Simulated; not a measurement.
# Monolayer Sc2CO2 (M2XT2-hcp type, a generated structure): relaxation and tunnelling images

Aim: relax monolayer Sc2CO2 (M2XT2-hcp type, a generated structure), then simulate its STM images at several biases.

Computed with an electronic-structure code (DFT PBE+D3(BJ), scalar-relativistic, plane waves, PAW, unless a step's input says otherwise).

## Step 1: The structure to begin with

Symmetry: P-3m1, No. 164, trigonal system. Conventional cell: a = 3.252 Å, b = 3.252 Å, c = 23.007 Å, α = 90.00°, β = 90.00°, γ = 120.00°. Sc (site symmetry 3m) has 3 O at 2.22 Å and 3 C at 2.29 Å as nearest neighbours. C (site symmetry -3m) has 6 Sc at 2.29 Å as nearest neighbours. O (site symmetry 3m) is surrounded by 3 Sc at 2.22 Å.

Structure file:

```cif
data_structure
_symmetry_space_group_name_H-M 'P 1'
_symmetry_Int_Tables_number 1
_cell_length_a 3.2518
_cell_length_b 3.2518
_cell_length_c 23.0070
_cell_angle_alpha 90.000
_cell_angle_beta 90.000
_cell_angle_gamma 120.000
_cell_volume 210.69
loop_
_atom_site_label
_atom_site_type_symbol
_atom_site_fract_x
_atom_site_fract_y
_atom_site_fract_z
_atom_site_occupancy
Sc1 Sc 0.33333 0.66667 0.55699 1
Sc2 Sc 0.66667 0.33333 0.44301 1
C1 C 0.00000 0.00000 0.50000 1
O1 O 0.00000 0.00000 0.60881 1
O2 O 0.00000 0.00000 0.39119 1
```

Free-standing sheet.

## Step 2: Relaxing the sheet and its cell in the plane

input.yaml

```yaml
crystal:
  lattice:
    - [3.2518, 0.0, 0.0]
    - [-1.6259, 2.81614141, 0.0]
    - [0.0, 0.0, 23.0069760076]
  atoms:
    - { symbol: Sc, position: [0.33333333, 0.66666667, 0.5569934003] }
    - { symbol: Sc, position: [0.66666667, 0.33333333, 0.4430065997] }
    - { symbol: C, position: [0.0, 0.0, 0.5] }
    - { symbol: O, position: [0.0, 0.0, 0.6088143006] }
    - { symbol: O, position: [0.0, 0.0, 0.3911856994] }
basis:
  ecutwfc: 420.0
  fft_grid_basis: typed
kpoints:
  mp_grid: { grid: [12, 12, 1] }
hamiltonian:
  xc: pbe
  dispersion: d3bj
  pseudopotentials: { kind: paw }
scf:
  occupations: { method: gaussian, width: 0.05 }
output:
  forces: true
  eigenvalues: true
  stress: true
efield:
  axis: 3
  dipole_correction: true
  ramp_width: 0.04
relax:
  adjacent_minimum: "off"
  f_tol: 0.02
  max_steps: 60
  cell: { fix: [c, alpha, beta], stress_tol: 0.05 }
```

Command:

```console
dft run input.yaml --threads 1 --pin off --max-ram 2211MiB --backend cpu --events-out ev --progress --plain --runs-dir out
```

What it wrote:

```text
Warning: RAYON_NUM_THREADS=1 ignored (pool sized by the plan → 1); use --threads N
Engine: dft, aarch64-unknown-linux-gnu
Pseudopotentials: kind: paw
Pseudopotential: Sc, paw, valence charge 11, recommended cutoff 420 eV (normal), Sc.paw
Pseudopotential: C, paw, valence charge 4, recommended cutoff 420 eV (normal), C.paw
Pseudopotential: O, paw, valence charge 6, recommended cutoff 420 eV (normal), O.paw
Functional definition: PBE
  parameter kappa = 0.804
  parameter beta = 0.06672455060314922
  exchange = pbe_x(kappa = kappa, mu = beta*pi^2/3)
  correlation = pbe_c(beta = beta)
Crystal: 5 atoms, lattice volume = 210.687 Å³
Basis set: ecut = 420 eV, 4181 PW (Γ), exchange–correlation on 48×48×320 points (8 copies of the dense FFT grid, shifted against one another)
Bands: 24, of which v1, the nominal top of the filled ones, is band 19 counted from 1 (18 counted from 0)
Symmetry: 6 space group operations
k-points: 19 of 144 (time reversal used)
Non-local potential: Sc, projectors of the file, l = 0: 3, l = 1: 2, l = 2: 3, l = 3: 1
Non-local potential: C, projectors of the file, l = 0: 2, l = 1: 2, l = 2: 1
Non-local potential: O, projectors of the file, l = 0: 2, l = 1: 2, l = 2: 1
PAW form: soft (Blöchl's): semilocal exchange-correlation on the pseudo side does not see the compensation charge
PAW one-centre angular grid: Sc, 590 points (default); XC on 64 Gauss nodes
PAW one-centre angular grid: C, 110 points (default); XC on 64 Gauss nodes
PAW one-centre angular grid: O, 110 points (default); XC on 64 Gauss nodes
Initial density: superposition of atomic densities (neutral atoms: chi_scale 0, normalization atom), corrected by the library's trained network
Initial wavefunctions: pseudopotential atomic-orbital guess
Functional: x = pbe(κ = 0.804, μ = 0.2195149727645171), c = pbe(β = 0.06672455060314922)
SCF iter   1: F=—  HF=-5660.544448 eV  |F-HF|=—  |Δ(HF+E_count)|=         —  Δρ=3.46e-3  dr2=1.77e-2  ethr=1.77e-3  p=0.000 e·Å  D=2.53e-14 V/Å  ΔV_dip=-0.00 eV  dr2_dipole=5.37e-9  V_vac-E_F(+/−)=7.91/7.91 eV  ⟨swp⟩=6.4  Hψ=2219  notcnv=0
efield: sawtooth ramp at fractional position 0.9800 (placed from the atoms, in the widest stretch of the axis that holds none; the zero of the levels goes with the place), width 0.0400; the density the first Hamiltonian is built on has a dipole p = 0.000 e·Å; the dipole correction subtracts the counter field D = 2.53e-14 V/Å, which shifts the + side's vacuum level by -0.00 eV against the − side's; the planar-averaged density in the ramp window peaks in size at 1.7e-6 e/Å³
preconditioner: auto → none  [insulator: Δε(μ)=0.725 eV  Ē_g=8.381 eV  σ=0.050 eV  W_gap=1.00  n_scr=14 (ndim 8)  ℏωp=12.0 eV  f_vac=0.672  D(μ)=0.00/eV (n_scr^D=0)  ε∞_Penn≈3.0]
SCF iter   2: F=—  HF=-5660.545485 eV  |F-HF|=—  |Δ(HF+E_count)|=   1.04e-3  Δρ=3.65e-3  dr2=4.51e-2  ethr=4.65e-5  p=0.000 e·Å  D=4.80e-5 V/Å  ΔV_dip=-0.00 eV  dr2_dipole=7.59e-7  V_vac-E_F(+/−)=7.57/7.57 eV  ⟨swp⟩=2.0  Hψ=849  notcnv=0  defer=19
SCF iter   3: F=—  HF=-5660.550486 eV  |F-HF|=—  |Δ(HF+E_count)|=   5.00e-3  Δρ=4.19e-3  dr2=8.94e-2  ethr=4.65e-5  p=-0.000 e·Å  D=-2.70e-4 V/Å  ΔV_dip=0.01 eV  dr2_dipole=2.47e-5  V_vac-E_F(+/−)=7.74/7.73 eV  ⟨swp⟩=2.1  Hψ=744  notcnv=0  defer=19
SCF iter   4: F=—  HF=-5660.541506 eV  |F-HF|=—  |Δ(HF+E_count)|=   8.98e-3  Δρ=1.07e-3  dr2=4.52e-3  ethr=4.65e-5  p=0.001 e·Å  D=6.05e-4 V/Å  ΔV_dip=-0.01 eV  dr2_dipole=1.16e-4  V_vac-E_F(+/−)=7.63/7.64 eV  ⟨swp⟩=2.0  Hψ=731  notcnv=0  defer=12
SCF iter   5: F=—  HF=-5660.542040 eV  |F-HF|=—  |Δ(HF+E_count)|=   5.34e-4  Δρ=1.33e-3  dr2=1.41e-2  ethr=1.19e-5  p=-0.004 e·Å  D=-3.47e-3 V/Å  ΔV_dip=0.08 eV  dr2_dipole=3.83e-3  V_vac-E_F(+/−)=7.57/7.49 eV  ⟨swp⟩=2.0  Hψ=590  notcnv=0  defer=12  recentre
SCF iter   6: F=—  HF=-5660.541323 eV  |F-HF|=—  |Δ(HF+E_count)|=   7.16e-4  Δρ=2.13e-4  dr2=1.31e-4  ethr=1.19e-5  p=0.000 e·Å  D=7.71e-5 V/Å  ΔV_dip=-0.00 eV  dr2_dipole=3.55e-6  V_vac-E_F(+/−)=7.54/7.54 eV  ⟨swp⟩=2.0  Hψ=507  notcnv=0  defer=12
SCF iter   7: F=—  HF=-5660.541342 eV  |F-HF|=—  |Δ(HF+E_count)|=   1.87e-5  Δρ=6.32e-5  dr2=8.34e-6  ethr=3.44e-7  p=-0.000 e·Å  D=-1.25e-5 V/Å  ΔV_dip=0.00 eV  dr2_dipole=4.74e-7  V_vac-E_F(+/−)=7.52/7.52 eV  ⟨swp⟩=2.6  Hψ=682  notcnv=0  defer=12
SCF iter   8: F=—  HF=-5660.541289 eV  |F-HF|=—  |Δ(HF+E_count)|=   5.35e-5  Δρ=3.58e-5  dr2=2.45e-6  ethr=2.19e-8  p=0.000 e·Å  D=2.60e-6 V/Å  ΔV_dip=-0.00 eV  dr2_dipole=3.72e-8  V_vac-E_F(+/−)=7.52/7.52 eV  ⟨swp⟩=2.1  Hψ=759  notcnv=0  defer=19
SCF iter   9: F=—  HF=-5660.541289 eV  |F-HF|=—  |Δ(HF+E_count)|=   3.14e-7  Δρ=1.69e-5  dr2=4.73e-7  ethr=6.45e-9  p=0.000 e·Å  D=1.40e-5 V/Å  ΔV_dip=-0.00 eV  dr2_dipole=6.43e-8  V_vac-E_F(+/−)=7.52/7.52 eV  ⟨swp⟩=2.0  Hψ=563  notcnv=0  defer=19
iter 10 did not close the SCF: its close was put off until two iterations running show no level that it waits for move by more than its bar (scf_convergence_deferred on its scf_iter line)
SCF iter  10: F=-5660.541289 eV  HF=-5660.541289 eV  |F-HF|=2.44e-8  |Δ(HF+E_count)|=   1.91e-7  Δρ=6.28e-6  dr2=9.29e-8  ethr=2.63e-10  p=-0.000 e·Å  D=-6.00e-6 V/Å  ΔV_dip=0.00 eV  dr2_dipole=3.22e-9  V_vac-E_F(+/−)=7.52/7.52 eV  ⟨swp⟩=9.3  Hψ=2502  notcnv=0
iter 11 did not close the SCF: its close was put off until two iterations running show no level that it waits for move by more than its bar (scf_convergence_deferred on its scf_iter line)
SCF iter  11: F=-5660.541289 eV  HF=-5660.541289 eV  |F-HF|=4.17e-10  |Δ(HF+E_count)|=   3.46e-8  Δρ=2.65e-6  dr2=8.53e-9  ethr=2.44e-10  p=-0.000 e·Å  D=-1.66e-6 V/Å  ΔV_dip=0.00 eV  dr2_dipole=1.66e-10  V_vac-E_F(+/−)=7.52/7.52 eV  ⟨swp⟩=3.0  Hψ=1630  notcnv=0
SCF iter  12: F=-5660.541289 eV  HF=-5660.541289 eV  |F-HF|=9.16e-10  |Δ(HF+E_count)|=   3.82e-9  Δρ=9.92e-7  dr2=2.27e-9  ethr=2.24e-11  p=0.000 e·Å  D=1.14e-7 V/Å  ΔV_dip=-0.00 eV  dr2_dipole=2.96e-11  V_vac-E_F(+/−)=7.52/7.52 eV  ⟨swp⟩=2.0  Hψ=1445  notcnv=0
SCF 1 converged in 12 iterations: F = -5660.541289 eV  dr2 = 2.27e-9
relax step   1: F+E_penalty+E_count = -5660.54128929 eV  Δ(F+E_penalty+E_count) = +0.000e0 eV  max|allowed force component| = 4.134e0 eV/Å  Δτ_max = 0.0000 Å  P = -2.433 GPa  Ω = 210.687 Å³  fix = [c, alpha, beta]  reactions: c -8.585 GPa  (12 SCF iters, dr2 threshold 1.00e-7 eV, accepted)
[... from here on, the SCF cycles and remarks between the steps are left out ...]
relax step   2: F+E_penalty+E_count = -5662.10520491 eV  Δ(F+E_penalty+E_count) = -1.564e0 eV  max|allowed force component| = 2.040e0 eV/Å  Δτ_max = 0.1944 Å  P = -1.601 GPa  Ω = 214.865 Å³  energy of the carried Pulay correction = -3.622e-3 eV  fix = [c, alpha, beta]  reactions: c -5.964 GPa  (12 SCF iters, dr2 threshold 5.00e-7 eV, accepted)
relax step   3: F+E_penalty+E_count = -5662.60384036 eV  Δ(F+E_penalty+E_count) = -4.986e-1 eV  max|allowed force component| = 4.620e-1 eV/Å  Δτ_max = 0.1947 Å  P = -0.037 GPa  Ω = 219.126 Å³  energy of the carried Pulay correction = -7.243e-3 eV  fix = [c, alpha, beta]  reactions: c -1.770 GPa  (10 SCF iters, dr2 threshold 5.00e-7 eV, accepted)
relax step   4: F+E_penalty+E_count = -5662.63939794 eV  Δ(F+E_penalty+E_count) = -3.556e-2 eV  max|allowed force component| = 2.297e-1 eV/Å  Δτ_max = 0.0944 Å  P = -0.100 GPa  Ω = 225.118 Å³  energy of the carried Pulay correction = -1.222e-2 eV  fix = [c, alpha, beta]  reactions: c +0.631 GPa  (9 SCF iters, dr2 threshold 5.00e-7 eV, accepted)
relax step   5: F+E_penalty+E_count = -5662.65016514 eV  Δ(F+E_penalty+E_count) = -1.077e-2 eV  max|allowed force component| = 9.675e-3 eV/Å  Δτ_max = 0.0247 Å  P = -0.002 GPa  Ω = 223.104 Å³  energy of the carried Pulay correction = -1.056e-2 eV  fix = [c, alpha, beta]  reactions: c -0.069 GPa  (9 SCF iters, dr2 threshold 5.00e-7 eV, accepted)
relax step   6: F+E_penalty+E_count = -5662.66600389 eV  Δ(F+E_penalty+E_count) = -1.584e-2 eV  max|allowed force component| = 1.043e-2 eV/Å  Δτ_max = 0.0000 Å  P = +0.104 GPa  Ω = 223.104 Å³  fix = [c, alpha, beta]  reactions: c -0.030 GPa  stress off target by 1.71e-1 GPa on what of the cell is left free  SCF on the basis re-selected at this cell (its energy is not comparable with the rows above)  (10 SCF iters)
relax step   7: F+E_penalty+E_count = -5662.66581710 eV  Δ(F+E_penalty+E_count) = +1.868e-4 eV  max|allowed force component| = 1.184e-2 eV/Å  Δτ_max = 0.0021 Å  P = -0.001 GPa  Ω = 223.709 Å³  energy of the carried Pulay correction = -5.172e-4 eV  fix = [c, alpha, beta]  reactions: c +0.003 GPa  (7 SCF iters, dr2 threshold 7.29e-8 eV, accepted)
relax step   8: F+E_penalty+E_count = -5662.66639302 eV  Δ(F+E_penalty+E_count) = -5.759e-4 eV  max|allowed force component| = 1.177e-2 eV/Å  Δτ_max = 0.0000 Å  P = +0.000 GPa  Ω = 223.709 Å³  fix = [c, alpha, beta]  reactions: c +0.003 GPa  stress off target by 1.12e-3 GPa on what of the cell is left free  SCF on the basis re-selected at this cell (its energy is not comparable with the rows above)  (7 SCF iters)
basis re-selected at this cell: Δ(F+E_penalty+E_count) = -5.759e-4 eV, ΔP = +0.002 GPa vs the last step (what re-selecting the basis moved, of the pressure what is left beyond the Pulay correction that the steps carried, after the strain that the cell walked since its last selection, with what the two solves' SCF thresholds leave and, on support functions, any second-order correction that the steps lacked; it is no measure of the basis error at this ecutwfc). This SCF's stress stands 1.12e-3 GPa from its target on what of the cell is left free (relax.cell.stress_tol is 5.00e-2 GPa) and its largest allowed force component is 1.18e-2 eV/Å (relax.f_tol is 2.00e-2 eV/Å): within both
SCF converged after 7 iterations
Free energy (F): -5662.666393 eV
Harris-Foulkes:  -5662.666393 eV  (|F-HF|=2.80e-8)
Internal energy: -5662.666393 eV  (E = F + TS)
E sigma→0 (E₀):  -5662.666393 eV
Fermi energy:    -0.102913 eV
Dipole field:    D = 0.000001 V/Å  (p = 0.000001 e·Å, saw-weighted, corrected)
Work function:   Φ+ = 4.1853 eV   Φ− = 4.1853 eV
Levels:          The Fermi level and band energies are counted from a zero that moves with the ramp; work functions are not
--- Per-component energies (eV) ---
  E_band       = -696.900734
  E_kinetic    = 962.980304
  E_local      = -32207.253869  (includes V_loc(G=0)·N_el)
  E_nonlocal   = 283.562914
  E_hartree    = 15540.234350
  E_xc         = -407.750700
  E_vxc        = -510.713782  (∫ρ·V_xc dr)
  E_paw        = -2323.401146  (= ΣΔE_a)
  E_vpaw       = -305.949889  (= ΣTr[D̂ρ^β])
  E_aug_tail   = 0.004854  (compensation charges beyond the density's cutoff)
  E_efield     = 0.000000  (sawtooth field / dipole correction)
  E_vefield    = 0.000000  (∫n·V_field dr)
  E_ewald      = 12489.848591
  E_disp       = -0.891691  (pairwise vdW)
  E_smearing   = -0.000000  (= −TS)
  E_closure    = -0.000000  (closes the sum)
  Σ components = -5662.666393   (vs F -5662.666393, Δ=0.00e0)
--- Forces (eV/Å), atoms counted from 1 ---
  atom   1  Sc     0.00000000     0.00000000     0.01177108
  atom   2  Sc     0.00000000    -0.00000000    -0.01173483
  atom   3  C     -0.00000000    -0.00000000    -0.00001239
  atom   4  O     -0.00000000    -0.00000000    -0.00572807
  atom   5  O      0.00000000     0.00000000     0.00570397
  max |Σ_I F_I| component: 2.46e-7 eV/Å
--- Stress (GPa, compression-positive) ---
       -0.001121       0.000000       0.000000
       -0.000000      -0.001121      -0.000000
        0.000000      -0.000000       0.002605
  P = ⅓ Tr σ = 0.0001 GPa (0.001 kbar)
--- Band table (eV; the first three rows and the last of 19) ---
  k-point 0: bands = ["-49.4197", "-49.3852", "-28.1910", "-27.9916", "-27.9916", "-27.9659", "-27.9659", "-27.9585", "-19.1606", "-19.0253", "-10.4772", "-6.1038", "-5.0928", "-5.0928", "-4.9426", "-4.9426", "-3.7706", "-1.1648", "-1.1648", "1.1253", "2.4125", "2.4125", "3.0311", "3.1853"]
  k-point 1: bands = ["-49.4164", "-49.3829", "-28.1817", "-28.0436", "-28.0023", "-27.9993", "-27.9695", "-27.9380", "-19.1179", "-18.9928", "-10.4579", "-6.0717", "-5.1745", "-5.0399", "-4.9855", "-4.9021", "-3.6948", "-1.3299", "-1.2665", "1.2325", "2.3420", "2.4934", "2.8915", "3.3233"]
  k-point 2: bands = ["-49.4073", "-49.3769", "-28.1608", "-28.1398", "-28.0983", "-28.0191", "-27.9802", "-27.9236", "-19.0056", "-18.9063", "-10.3996", "-5.9910", "-5.3470", "-5.0797", "-4.8964", "-4.7914", "-3.5170", "-1.7350", "-1.5037", "1.4444", "2.0233", "2.6582", "2.8776", "3.2830"]
  k-point 18: bands = ["-49.3556", "-49.3556", "-28.4709", "-28.3747", "-28.2095", "-28.2095", "-27.9544", "-27.9544", "-18.5479", "-18.5241", "-9.9828", "-5.5440", "-4.8903", "-4.8903", "-4.8104", "-4.8103", "-2.9785", "-2.9785", "-2.7253", "1.3083", "1.3083", "1.4909", "2.8582", "2.8582"]
--- Relaxed structure (6 steps of the walk, 6 accepted, 2 SCFs on fresh bases) ---
  F+E_penalty+E_count = -5662.66639302 eV   max|allowed force component| = 1.177e-2 eV/Å   (the final SCF, on the basis selected at the relaxed cell)
  cell:  # Å, volume = 223.7086 Å³
    - [3.350782258454837, 3.663079370026711e-18, 1.5151938785228686e-80]
    - [-1.6753911292274184, 2.9018625583720836, 1.6224568150904972e-80]
    - [1.0720225474451617e-79, 1.9444279128853255e-79, 23.0069760076]
  atoms:
    - { symbol: Sc, position: [0.3333333333333333, 0.6666666666666666, 0.556846151925234] }
    - { symbol: Sc, position: [0.6666666666666666, 0.3333333333333333, 0.44315372149784654] }
    - { symbol: C, position: [1.288235994443403e-22, 2.3708118654539143e-34, 0.5000001640021294] }
    - { symbol: O, position: [-1.5739297776183618e-17, -3.370435987475216e-33, 0.58877699095997] }
    - { symbol: O, position: [1.5739268378697714e-17, 2.112079321624596e-33, 0.4112229716148197] }
```

Run time: 3 min. Hardware: 1 thread of Arm Neoverse N1, shared host; peak memory 0.44 GiB.

The steps of the relaxation:

```csv
step,energy from step 1 (eV/cell),largest force component (eV/Å)
1,0.0000,4.1345
2,-1.5639,2.0403
3,-2.0626,0.4620
4,-2.0981,0.2297
5,-2.1089,0.0097
6,-2.1247,0.0104
7,-2.1245,0.0118
8,-2.1251,0.0118
```

Step 1 is the start. Steps 6, 8 each repeat the geometry before them on a plane-wave basis chosen anew, so the energy can jump there without any move.

|  | before | after | change |
| --- | --- | --- | --- |
| a (Å) | 3.252 | 3.351 | +3.0 % |
| b (Å) | 3.252 | 3.351 | +3.0 % |
| γ (°) | 120.00 | 120.00 | +0.0 % |
| thickness between outer atoms (Å) | 5.007 | 4.085 | -18.4 % |

A dipole layer in the vacuum cancels the field that periodic copies would set up if the slab's two faces differ.

From the log: gap on the mesh 2.12 eV.

## Step 3: The cell for the images

Clean surface before relaxation. Its planes from the bottom up:

| plane | atoms per cell | height over the lowest (Å) |
| --- | --- | --- |
| 1 | O | 0.00 |
| 2 | Sc | 0.73 |
| 3 | C | 2.04 |
| 4 | Sc | 3.35 |
| 5 | O | 4.08 |

[end of part 1 of 2]
